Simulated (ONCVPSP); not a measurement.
# Pseudopotential generation for actinium: ONCV, LDA (Perdew-Wang 92)

Aim: build the potential from the settings below, then test how well it stands in for the atom: other configurations, scattering, ghost states and the plane-wave cutoff that it needs.

Program: ONCVPSP 4.0.1. Reference atom: LDA (Perdew-Wang 92), scalar-relativistic, spherical and spin-unpolarised. All values are calculated.

### 1 Starting point

Typed settings, in words:

```json
{"element": "actinium (Ac, Z = 89)", "type": "optimised norm-conserving Vanderbilt (ONCV)", "frozen core": "[Xe] 4f14 5d10", "valence charge": "11", "reference configuration": "6s2 6p6 6d1 7s2", "partial waves": "6s+7s: rc 2.65 bohr, ncon 4, nbas 8, qcut 5.3 1/bohr, 2 projectors; 6p: rc 2.50 bohr, ncon 4, nbas 7, qcut 5.9 1/bohr, 2 projectors, debl 1.8 Ha; 6d: rc 4.00 bohr, ncon 3, nbas 8, qcut 3.3 1/bohr, 2 projectors, debl 2.7 Ha; f scattering state at 0.22 Ha: rc 3.65 bohr, ncon 4, nbas 8, qcut 3.1 1/bohr, 2 projectors, debl 0.9 Ha", "local potential": "polynomial inside 2.00 bohr (lpopt 5, dvloc0 6 Ha)", "core correction": "Teter function, parameters optimised by the program"}
```

The outer shells as boxes (Hund's rule for the drawing; the calculation is spin-unpolarised):

```
[Xe] core
4f [↑↓][↑↓][↑↓][↑↓][↑↓][↑↓][↑↓]
5d [↑↓][↑↓][↑↓][↑↓][↑↓]
6s [↑↓]
6p [↑↓][↑↓][↑↓]
6d [↑ ][  ][  ][  ][  ]
7s [↑↓]
```

### 2 Generating the potential

File Ac.dat:

```
# ATOM AND REFERENCE CONFIGURATION
# atsym  z   nc   nv     iexc    psfile
  Ac 89.00   13    4  -001012      upf
#
#   n    l    f
    1    0    2.00
    2    0    2.00
    2    1    6.00
    3    0    2.00
    3    1    6.00
    3    2   10.00
    4    0    2.00
    4    1    6.00
    4    2   10.00
    4    3   14.00
    5    0    2.00
    5    1    6.00
    5    2   10.00
    6    0    2.00
    6    1    6.00
    6    2    1.00
    7    0    2.00
#
# PSEUDOPOTENTIAL AND OPTIMIZATION
# lmax
    3
#
#   l,   rc,      ep,       ncon, nbas, qcut
    0    2.65    0.00    4    8    5.30
    1    2.50    0.00    4    7    5.90
    2    4.00    0.00    3    8    3.30
    3    3.65    0.22    4    8    3.10
#
# LOCAL POTENTIAL
# lloc, lpopt,  rc(5),   dvloc0
    4    5    2.00    6.00
#
# VANDERBILT-KLEINMAN-BYLANDER PROJECTORs
# l, nproj, debl
    0    2    0.70
    1    2    1.80
    2    2    2.70
    3    2    0.90
#
# MODEL CORE CHARGE
# icmod, fcfact, rcfact
    4    0.55    0.00
#
# LOG DERIVATIVE ANALYSIS
# epsh1, epsh2, depsh
   -3.00    5.00    0.02
#
# OUTPUT GRID
# rlmax, drl
    6.00    0.01
#
# TEST CONFIGURATIONS
# ncnf
    4
# nvcnf
#   n    l    f
    4
    6    0    2.00
    6    1    6.00
    6    2    1.00
    7    0    1.00
#
    4
    6    0    2.00
    6    1    6.00
    6    2    1.00
    7    0    0.00
#
    4
    6    0    2.00
    6    1    6.00
    6    2    0.00
    7    0    0.00
#
    4
    6    0    2.00
    6    1    6.00
    6    2    1.50
    7    0    1.50
#
```

On the command line:

```console
$ oncvpsp.x < Ac.dat > Ac.out
```

The output, Ac.out (without the consistency checks and plot data):

```text
ONCVPSP  (Optimized Norm-Conservinng Vanderbilt PSeudopotential)
scalar-relativistic version 4.0.1

#   n    l    f        energy (Ha)
    1    0    2.00    -3.9337951E+03
    2    0    2.00    -7.2625306E+02
    2    1    6.00    -6.0982084E+02
    3    0    2.00    -1.8109062E+02
    3    1    6.00    -1.4850420E+02
    3    2   10.00    -1.1881566E+02
    4    0    2.00    -4.4963459E+01
    4    1    6.00    -3.4308379E+01
    4    2   10.00    -2.3114909E+01
    4    3   14.00    -1.1063478E+01
    5    0    2.00    -9.6603251E+00
    5    1    6.00    -6.4349827E+00
    5    2   10.00    -2.9465798E+00
    6    0    2.00    -1.5004633E+00
    6    1    6.00    -7.4421212E-01
    6    2    1.00    -8.7215785E-02
    7    0    2.00    -1.5014197E-01

Reference configufation results
  iterations    23
  all-electron total energy (Ha)   -2.56908115D+04

Begin loop to  construct optimized pseudo wave functions
and semi-local pseudopoentials for all angular momenta

Calculating optimized projector #   1

 for l=   0

    Fraction of norm inside rc  0.965388
    Optimizing pswf for qcut=   5.31 a_B^-1,  ecut=  14.08 Ha
    Residual kinetic energy error=  1.02D-07 Ha

    Energy error per electron        Cutoff
         Ha          eV             Ha
         0.01000     0.27211        6.34
         0.00100     0.02721        8.63
         0.00010     0.00272       10.43
         0.00001     0.00027       11.74

Calculating optimized projector #   2

 for l=   0

    Fraction of norm inside rc  0.094240
    Optimizing pswf for qcut=   5.31 a_B^-1,  ecut=  14.08 Ha
    Residual kinetic energy error=  2.38D-07 Ha

    Energy error per electron        Cutoff
         Ha          eV             Ha
         0.01000     0.27211        5.13
         0.00100     0.02721        8.19
         0.00010     0.00272       10.32
         0.00001     0.00027       11.87

   Wellstate for l =  1  n =  8
     eigenvalue =   1.0558
     asymptotic potential =   1.5558
     half-point radius =  5.1079

Calculating optimized projector #   1

 for l=   1

    Fraction of norm inside rc  0.808883
    Optimizing pswf for qcut=   5.90 a_B^-1,  ecut=  17.41 Ha
    Residual kinetic energy error=  1.47D-07 Ha

    Energy error per electron        Cutoff
         Ha          eV             Ha
         0.01000     0.27211        7.20
         0.00100     0.02721       10.47
         0.00010     0.00272       12.78
         0.00001     0.00027       14.52

Calculating optimized projector #   2

 for l=   1

    Fraction of norm inside rc  0.122901
    Optimizing pswf for qcut=   5.90 a_B^-1,  ecut=  17.41 Ha
    Residual kinetic energy error=  1.25D-06 Ha

    Energy error per electron        Cutoff
         Ha          eV             Ha
         0.01000     0.27211        8.00
         0.00100     0.02721       11.43
         0.00010     0.00272       13.87
         0.00001     0.00027       15.93

   Wellstate for l =  2  n = 10
     eigenvalue =   2.6128
     asymptotic potential =   3.1128
     half-point radius =  6.5834

Calculating optimized projector #   1

 for l=   2

    Fraction of norm inside rc  0.688928
    Optimizing pswf for qcut=   3.30 a_B^-1,  ecut=   5.46 Ha
    Residual kinetic energy error=  9.77D-07 Ha

    Energy error per electron        Cutoff
         Ha          eV             Ha
         0.01000     0.27211        2.47
         0.00100     0.02721        3.44
         0.00010     0.00272        4.23
         0.00001     0.00027        5.07

Calculating optimized projector #   2

 for l=   2

    Fraction of norm inside rc  0.218620
    Optimizing pswf for qcut=   3.30 a_B^-1,  ecut=   5.46 Ha
    Residual kinetic energy error=  1.14D-04 Ha

    Energy error per electron        Cutoff
         Ha          eV             Ha
         0.01000     0.27211        4.53
         0.00100     0.02721        5.30
         0.00010     0.00272        6.13
         0.00001     0.00027       17.71

WARNING wellstate: localized bound state found for n= 5 l= 3
WARNING this state with energy -0.00437353
WARNING will be used for the first projector

   Wellstate for l =  3  n =  7
     eigenvalue =   0.8956
     asymptotic potential =   1.3956
     half-point radius =  6.3388

Calculating optimized projector #   1

 for l=   3

    Fraction of norm inside rc  0.877576
    Optimizing pswf for qcut=   3.10 a_B^-1,  ecut=   4.80 Ha
    Residual kinetic energy error=  2.76D-02 Ha

    Energy error per electron        Cutoff
         Ha          eV             Ha
         0.01000     0.27211        7.89
         0.00100     0.02721       19.23
         0.00010     0.00272       27.49

Calculating optimized projector #   2

 for l=   3

    Fraction of norm inside rc  0.384147
    Optimizing pswf for qcut=   3.10 a_B^-1,  ecut=   4.80 Ha
    Residual kinetic energy error=  2.19D-01 Ha

    Energy error per electron        Cutoff
         Ha          eV             Ha
         0.01000     0.27211       18.80
         0.00100     0.02721       25.58
         0.00010     0.00272       30.52
         0.00001     0.00027       42.71

Construct Vanderbilt / Kleinmman-Bylander projectors

B matrix Hermiticity error, ll=   0
   1   2    1.1379E-04

  Orthonormal projector coefficients  3.2592E+00 -1.5279E+00

B matrix Hermiticity error, ll=   1
   1   2   -1.6719E-04

  Orthonormal projector coefficients  1.9674E+00 -1.1141E+00

B matrix Hermiticity error, ll=   2
   1   2   -9.5324E-05

  Orthonormal projector coefficients -7.1440E+00  6.8499E-01

B matrix Hermiticity error, ll=   3
   1   2   -7.5998E-05

  Orthonormal projector coefficients -3.1433E+00 -1.5198E+00

Model core correction analysis
  based on d2Exc/dn_idn_j

d2excae - all-electron derivatives

   -2.100984D-02   -1.738921D-02   -5.206469D-03   -1.904122D-03
   -1.738917D-02   -1.871398D-02   -9.298575D-03   -3.898875D-03
   -5.206451D-03   -9.298442D-03   -1.497289D-02   -1.474975D-02
   -1.904089D-03   -3.898509D-03   -1.474676D-02   -1.936925D-02

d2excps - pseudofunction derivatives with no core correction

   -3.674585D-02   -2.449641D-02   -6.457253D-03   -3.494892D-03
   -2.449766D-02   -2.333838D-02   -1.028669D-02   -4.506581D-03
   -6.457459D-03   -1.028664D-02   -1.537410D-02   -1.493084D-02
   -3.495412D-03   -4.506254D-03   -1.492787D-02   -1.953199D-02

rms 2nd derivative error    4.881002E-03

rmatch, rhocmatch    1.3983    2.5602

Coarse scan for minimum error
  matrix elements: rms 2nd-derivative errors (mHa)
  column index : amplitude prefactor to rhocmatch
  row index : scale prefactor to rmatch

         1.500  2.000  2.500  3.000  3.500  4.000  4.500  5.000  5.500  6.000

  1.0    3.738  3.512  3.317  3.144  2.989  2.849  2.720  2.601  2.491  2.387
  1.1    3.430  3.139  2.889  2.669  2.471  2.292  2.128  1.977  1.837  1.707
  1.2    3.092  2.733  2.423  2.151  1.908  1.689  1.488  1.304  1.134  0.976
  1.3    2.732  2.301  1.931  1.607  1.318  1.058  0.822  0.607  0.412  0.242
  1.4    2.360  1.857  1.429  1.056  0.729  0.445  0.226  0.214  0.388  0.583
  1.5    1.986  1.419  0.947  0.561  0.318  0.384  0.617  0.867  1.105  1.329
  1.6    1.625  1.020  0.580  0.450  0.666  0.969  1.268  1.547  1.806  2.045
  1.7    1.302  0.742  0.598  0.864  1.224  1.574  1.898  2.194  2.465  2.713
  1.8    1.059  0.731  0.963  1.372  1.779  2.154  2.492  2.798  3.076  3.329
  1.9    0.960  0.986  1.412  1.880  2.312  2.701  3.048  3.359  3.640  3.894

Nelder-Mead iteration
 converged in  15 steps
amplitude prefactor, scale prefactor
    6.2992    1.3104

Optimized Teter model core charge

d2excps - pseudofunction derivatives with core correction

   -2.113141D-02   -1.726043D-02   -5.384605D-03   -2.077056D-03
   -1.726034D-02   -1.876209D-02   -9.434234D-03   -3.970577D-03
   -5.384561D-03   -9.434057D-03   -1.516088D-02   -1.486021D-02
   -2.077020D-03   -3.970211D-03   -1.485724D-02   -1.938260D-02

rms 2nd derivative error    1.324165E-04

Pseudoatom total energy  -30.067917

Diagnostic tests using Vanderbilt-Kleinman-Bylander pseudopotentials
  1 or more projectors used as specified by nproj input data

   l    rcore       rmatch      e in        delta e   norm test  slope test

   0   2.6519778   2.7324976  -1.5004633   0.0000009   1.0001387   1.0001320
   0   2.6519778   2.7324976  -0.1501420   0.0000009   1.0000199   1.0000161

   1   2.5129744   2.5892737  -0.7442121  -0.0000009   1.0000816   1.0000885
   1   2.5129744   2.5892737   1.0557879   0.0000177   1.0001861   1.0001861

   2   4.0071035   4.1287678  -0.0872158  -0.0000041   0.9996281   0.9995869
   2   4.0071035   4.1287678   2.6127842   0.0000919   1.0003073   1.0003073

   3   3.6632018   3.7744246  -0.0043735  -0.0000015   1.0001484   1.0001498
   3   3.6632018   3.7744246   0.8956265   0.0000026   1.0000700   1.0000700

 Testing for bound ghosts
   n   l    E NL Schr. Eq   E Basis Diag.   E Cutoff

   1   0       -1.500462       -1.500457     37.69
   2   0       -0.150141       -0.139710     37.69

   2   1       -0.744213       -0.744195     35.34

   3   2       -0.087220       -0.087025     21.46

   4   3       -0.004375       -0.003979     28.99

 Testing for highly-localized positive-energy ghosts
       l    <radius>/rc     E Basis Diag.   E Cutoff

       2        0.385415        2.151530     21.46  WARNING - GHOST(+)

Test configuration 0

   n   l     f        eae           eps        diff
   1   0  2.0000-3933.79509404
   2   0  2.0000 -726.25305520
   2   1  6.0000 -609.82083695
   3   0  2.0000 -181.09062172
   3   1  6.0000 -148.50420240
   3   2 10.0000 -118.81566312
   4   0  2.0000  -44.96345944
   4   1  6.0000  -34.30837850
   4   2 10.0000  -23.11490863
   4   3 14.0000  -11.06347787
   5   0  2.0000   -9.66032507
   5   1  6.0000   -6.43498270
   5   2 10.0000   -2.94657981
   6   0  2.0000   -1.50046330   -1.50046245    8.51D-07
   6   1  6.0000   -0.74421212   -0.74421299   -8.74D-07
   6   2  1.0000   -0.08721579   -0.08721993   -4.14D-06
   7   0  2.0000   -0.15014197   -0.15014105    9.16D-07

    Total energies and differences
      AE_ref= -2.56908115D+04  AE_tst= -2.56908115D+04  dif=  0.00D+00
      PS_ref= -3.00679174D+01  PS_tst= -3.00679174D+01  dif=  8.88D-14
      PSP excitation error= -8.88D-14

Test configuration 1

   n   l     f        eae           eps        diff
   1   0  2.0000-3934.01256516
   2   0  2.0000 -726.46999675
   2   1  6.0000 -610.03777545
   3   0  2.0000 -181.30758877
   3   1  6.0000 -148.72116692
   3   2 10.0000 -119.03259605
   4   0  2.0000  -45.18039089
   4   1  6.0000  -34.52529446
   4   2 10.0000  -23.33180333
   4   3 14.0000  -11.28036998
   5   0  2.0000   -9.87690752
   5   1  6.0000   -6.65144054
   5   2 10.0000   -3.16274739
   6   0  2.0000   -1.71533214   -1.71594710   -6.15D-04
   6   1  6.0000   -0.95741846   -0.95735463    6.38D-05
   6   2  1.0000   -0.28070114   -0.28047250    2.29D-04
   7   0  1.0000   -0.32789925   -0.32790252   -3.27D-06

    Total energies and differences
      AE_ref= -2.56908115D+04  AE_tst= -2.56905744D+04  dif=  2.37D-01
      PS_ref= -3.00679174D+01  PS_tst= -2.98306979D+01  dif=  2.37D-01
      PSP excitation error= -6.02D-05

Test configuration 2

   n   l     f        eae           eps        diff
   1   0  2.0000-3934.26520788
   2   0  2.0000 -726.72191275
   2   1  6.0000 -610.28968209
   3   0  2.0000 -181.55947982
   3   1  6.0000 -148.97305143
   3   2 10.0000 -119.28444915
   4   0  2.0000  -45.43215113
   4   1  6.0000  -34.77702066
   4   2 10.0000  -23.58349255
   4   3 14.0000  -11.53205035
   5   0  2.0000  -10.12794057
   5   1  6.0000   -6.90222054
   5   2 10.0000   -3.41297542
   6   0  2.0000   -1.96280337   -1.96438334   -1.58D-03
   6   1  6.0000   -1.20125093   -1.20114611    1.05D-04
   6   2  1.0000   -0.49815289   -0.49763206    5.21D-04

    Total energies and differences
      AE_ref= -2.56908115D+04  AE_tst= -2.56901510D+04  dif=  6.61D-01
      PS_ref= -3.00679174D+01  PS_tst= -2.94071656D+01  dif=  6.61D-01
      PSP excitation error= -1.91D-04

Test configuration 3

psatom: WARNING lschvkbb convergence error n,l,iter=   3   2   5
ea(ii),et,emin,emax -1.032114E-01 -1.135325E-01 -1.135325E-01 -1.135325E-01
run_config: WARNING for fully non-local PS atom, stg. 1
 WARNING no output for configuration 4

Test configuration 4

   n   l     f        eae           eps        diff
   1   0  2.0000-3933.78003578
   2   0  2.0000 -726.23717262
   2   1  6.0000 -609.80497146
   3   0  2.0000 -181.07486224
   3   1  6.0000 -148.48844679
   3   2 10.0000 -118.79983610
   4   0  2.0000  -44.94779806
   4   1  6.0000  -34.29272030
   4   2 10.0000  -23.09923463
   4   3 14.0000  -11.04780988
   5   0  2.0000   -9.64466037
   5   1  6.0000   -6.41931477
   5   2 10.0000   -2.93083235
   6   0  2.0000   -1.48498715   -1.48616166   -1.17D-03
   6   1  6.0000   -0.73019694   -0.73058551   -3.89D-04
   6   2  1.5000   -0.07932461   -0.07937434   -4.97D-05
   7   0  1.5000   -0.14475955   -0.14485279   -9.32D-05

    Total energies and differences
      AE_ref= -2.56908115D+04  AE_tst= -2.56907795D+04  dif=  3.20D-02
      PS_ref= -3.00679174D+01  PS_tst= -3.00358011D+01  dif=  3.21D-02
      PSP excitation error= -6.96D-05
```

It took 11 s on 1 thread of Intel Xeon Platinum 8375C at 2.90GHz, shared host.

The projector energies used in the f channel were -0.004, 0.896 Ha; the program set a typed value aside.

All-electron and pseudo partial waves u(r) = r·R(r), from the program's wave files:

| r (bohr) | 6d AE | 6d PS |
| --- | --- | --- |
| 0.200 | 0.0792 | 0.0013 |
| 0.400 | 0.0573 | 0.0101 |
| 0.600 | -0.1964 | 0.0324 |
| 0.800 | -0.2470 | 0.0714 |
| 1.000 | -0.1395 | 0.1271 |
| 1.200 | 0.0244 | 0.1960 |
| 1.400 | 0.1855 | 0.2726 |
| 1.600 | 0.3197 | 0.3506 |
| 1.800 | 0.4214 | 0.4234 |
| 2.000 | 0.4924 | 0.4852 |
| 2.200 | 0.5377 | 0.5321 |
| 2.400 | 0.5628 | 0.5623 |
| 2.600 | 0.5725 | 0.5766 |
| 2.800 | 0.5708 | 0.5772 |
| 3.000 | 0.5611 | 0.5674 |
| 3.200 | 0.5456 | 0.5504 |
| 3.400 | 0.5263 | 0.5291 |
| 3.600 | 0.5044 | 0.5056 |
| 3.800 | 0.4810 | 0.4813 |
| 4.000 | 0.4568 | 0.4570 |
| 4.200 | 0.4323 | 0.4324 |
| 4.400 | 0.4078 | 0.4080 |
| 4.600 | 0.3838 | 0.3839 |
| 4.800 | 0.3603 | 0.3604 |
| 5.000 | 0.3376 | 0.3377 |
| 5.200 | 0.3157 | 0.3158 |

Densities times 4π (e/bohr³); a dash where the program caps the true core:

| r (bohr) | pseudo valence | true core | model core |
| --- | --- | --- | --- |
| 0.200 | 0.5175 | – | 15.53 |
| 0.600 | 1.116 | – | 11.45 |
| 1.000 | 2.151 | – | 6.105 |
| 1.400 | 2.475 | 2.539 | 2.249 |
| 1.800 | 1.71 | 0.2828 | 0.5177 |
| 2.200 | 0.851 | 0.03143 | 0.05803 |
| 2.600 | 0.3916 | 0.003548 | 0.0009478 |
| 3.000 | 0.198 | 0.0004077 | 0.0003288 |
| 3.400 | 0.1141 | 4.772e-05 | 7.577e-05 |
| 3.800 | 0.07239 | 5.71e-06 | 6.706e-06 |
| 4.200 | 0.0481 | 7.141e-07 | 9.955e-06 |
| 4.600 | 0.03233 | 1e-07 | 6.668e-09 |
| 5.000 | 0.02163 | 0 | 1.599e-06 |

### 3 The configuration tests of the same run

1 test gave no usable energy difference (6s2 6p6 6d0 7s0).

The tests as a table, with energies relative to 6s2 6p6 6d1 7s2.

| valence configuration | charge | ΔE all-electron (eV) | error AE − PS (meV) |
| --- | --- | --- | --- |
| 6s2 6p6 6d1 7s1 | +1 | 6.453 | -1.6 |
| 6s2 6p6 6d1 7s0 | +2 | 17.975 | -5.2 |
| 6s2 6p6 6d1.5 7s1.5 | 0 | 0.872 | -1.9 |

### 4 Scattering by logarithmic derivatives

Taken from the files of the generation run. The phase is arctan(r·R′/R) of the radial function R, unwrapped, with energies in Ha. A pole is an energy at which the radial function vanishes at the test radius. The pseudo phase is shifted by a multiple of π to meet the all-electron one at the reference energy. Levels narrower than the energy grid can be missing from the poles. The last column is the largest difference on the grid between −0.5 and +0.5 Ha.

| channel | radius (bohr) | reference (Ha) | poles AE | poles PS | window around the reference with phases within 0.05 rad (Ha) | largest difference near zero (rad) |
| --- | --- | --- | --- | --- | --- | --- |
| s | 2.68 | -0.15 | -1.36, 2.44 | -1.36, 2.40 | below 3.8 | 0.001 |
| p | 2.54 | -0.74 | -0.24, 4.28 | -0.24, 4.20 | the whole range | 0.000 |
| d | 4.06 | -0.09 | -2.94, 0.10, 1.59, 3.94 | 0.09, 1.53, 2.06, 4.04 | -2.9 to 0.3 | 0.051 |
| f | 3.71 | -0.00 | 0.05, 1.30, 3.45 | 0.05, 1.33 | below 1.7 | 0.013 |

Phases (rad) along the scan:

| E (Ha) | d AE | d PS | f AE | f PS |
| --- | --- | --- | --- | --- |
| -2.98 | 1.457 | -1.686 | 1.450 | 1.449 |
| -2.54 | -1.696 | -1.697 | 1.439 | 1.438 |
| -2.10 | -1.711 | -1.712 | 1.425 | 1.424 |
| -1.66 | -1.733 | -1.734 | 1.405 | 1.404 |
| -1.22 | -1.768 | -1.771 | 1.375 | 1.374 |
| -0.78 | -1.842 | -1.847 | 1.322 | 1.321 |
| -0.34 | -2.207 | -2.225 | 1.176 | 1.176 |
| 0.10 | -4.718 | -4.729 | -1.746 | -1.745 |
| 0.54 | -5.487 | -5.892 | -3.750 | -3.732 |
| 0.98 | -7.624 | -7.669 | -4.581 | -4.581 |
| 1.42 | -7.816 | -7.829 | -4.750 | -4.738 |
| 1.86 | -7.915 | -7.934 | -4.965 | -4.863 |
| 2.30 | -8.110 | -11.241 | -7.253 | -5.158 |
| 2.74 | -10.529 | -13.668 | -7.726 | -6.987 |
| 3.18 | -10.887 | -14.024 | -7.818 | -7.591 |
| 3.62 | -10.962 | -14.097 | -7.876 | -7.714 |
| 4.06 | -11.008 | -14.139 | -7.945 | -7.769 |
| 4.50 | -11.058 | -14.176 | -8.152 | -7.803 |
| 4.94 | -11.170 | -14.227 | -10.548 | -7.827 |

### 5 Convergence and ghost test

Read off the output, the cutoffs (Ha) at which the residual kinetic energy of the hardest occupied pseudo-wave falls to 1 and 0.1 mHa per electron: 10 Ha and 13 Ha.

The program's own ghost test: no bound ghost flagged; GHOST(+) flagged for d at 58.5 eV.

Cutoff (Ha) at which the first wave of each channel reaches a given error (Ha per electron):

| error | s | p | d | f |
| --- | --- | --- | --- | --- |
| 1.0e-02 | 6.3 | 7.2 | 2.5 | 7.9 |
| 3.2e-03 | 7.6 | 9.0 | 3.0 | 16.7 |
| 1.0e-03 | 8.6 | 10.5 | 3.4 | 19.2 |
| 3.2e-04 | 9.6 | 11.7 | 3.8 | 21.0 |
| 1.0e-04 | 10.4 | 12.8 | 4.2 | 27.5 |
| 3.2e-05 | 11.1 | 13.6 | 4.7 | 98.1 |

### 6 Outcome

```
                                                quantity                                            value
  cutoffs for 1 and 0.1 mHa per electron, occupied waves                                  10 Ha and 13 Ha
                                            bound ghosts                                       none found
                                          GHOST(+) flags                                       d at 59 eV
                            largest test error (AE − PS)  -5.2 meV, for 6s2 6p6 6d1 7s0 (1 test unsolved)
largest phase difference near zero energy, channels read                                        0.051 rad
 rms error of d²Exc/dn², without and with the model core                                4.88 and 0.13 mHa
                 projector energies reset by the program                              f: -0.004, 0.896 Ha
```

By total energies transferability is good where solved: the largest error is 5.2 meV on 18.0 eV, for 6s2 6p6 6d1 7s0. Of the tests 1 gave no usable energy difference, which is a warning in itself. The potential is soft on the atom at that tolerance: the looser tolerance needs 10 Ha. At the looser tolerance the 6p wave is the slowest; 6s needs 9 Ha. That counts occupied waves only; other projectors can need more. It is free of bound ghosts as far as tested. Near zero energy the largest phase difference among the channels read is 0.05 rad, in the d channel. The program also flags highly localised states, GHOST(+) (d). These are tests on the free atom; a crystal test is still owed.
